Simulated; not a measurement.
**CrBrO: which magnetic state does the SCF reach?**

Computed with an electronic-structure code (DFT PBE+U, PAW, plane waves, scalar-relativistic; U − J = 3.7 eV on Cr d, unless a step's input says otherwise).

## Step 1: The structure to begin with

It takes space group Pmmn (No. 59, orthorhombic). Conventional cell: a = 3.232 Å, b = 3.863 Å, c = 8.360 Å, α = 90.00°, β = 90.00°, γ = 90.00°. Cr (site symmetry mm2) is surrounded by 4 O at 1.98 to 2.01 Å and 2 Br at 2.44 Å. O (site symmetry mm2) has 4 Cr at 1.98 to 2.01 Å as nearest neighbours. Br (site symmetry mm2) is surrounded by 2 Cr at 2.44 Å.

Structure file:

```xyz
6
Lattice="3.2320 0.0000 0.0000 0.0000 3.8630 0.0000 0.0000 0.0000 8.3600" Properties=species:S:1:pos:R:3 pbc="T T T"
Cr    1.6160    1.9315    0.8527
Cr    0.0000    0.0000    7.5073
O     0.0000    1.9315    8.0674
O     1.6160    0.0000    0.2926
Br    0.0000    1.9315    2.6752
Br    1.6160    0.0000    5.6848
```

Labels such as Br6 number the atoms in the order of the input file.

Planned first: parallel moments, plain SCF; opposed moments +-, plain SCF; no spin polarisation; spin on, no moments given (the program may seed its own), plain SCF. Further starts follow from what these give.

“Plain SCF” means no search for lower states. 

Site moments are integrals over atomic spheres and don't add up to the total.

## Step 2: Parallel moments, plain SCF

Input file input.yaml:

```yaml
crystal:
  lattice:
    - [3.232, 0.0, 0.0]
    - [0.0, 3.863, 0.0]
    - [0.0, 0.0, 8.36]
  atoms:
    - { symbol: Cr, position: [0.5, 0.5, 0.102], spin: 3.0 }
    - { symbol: Cr, position: [0.0, 0.0, 0.898], spin: 3.0 }
    - { symbol: O, position: [0.0, 0.5, 0.965] }
    - { symbol: O, position: [0.5, 0.0, 0.035] }
    - { symbol: Br, position: [0.0, 0.5, 0.32] }
    - { symbol: Br, position: [0.5, 0.0, 0.68] }
magnetization:
  spin_polarized: true
hamiltonian:
  xc: pbe
  pseudopotentials: { kind: paw }
  hubbard: { sites: [{ species: Cr, l: d, u_eff: 3.7 }] }
basis:
  ecutwfc: 420
kpoints:
  mp_grid: { grid: [7, 6, 3] }
scf:
  occupations: { method: gaussian, width: 0.05 }
  lower_state_search: "off"
output:
  forces: true
  stress: true
```

**Question.** How long does this run take on 2 threads of an Arm CPU, shared host, and how much memory does it need?

About 12 s, with a peak of 0.56 GiB.
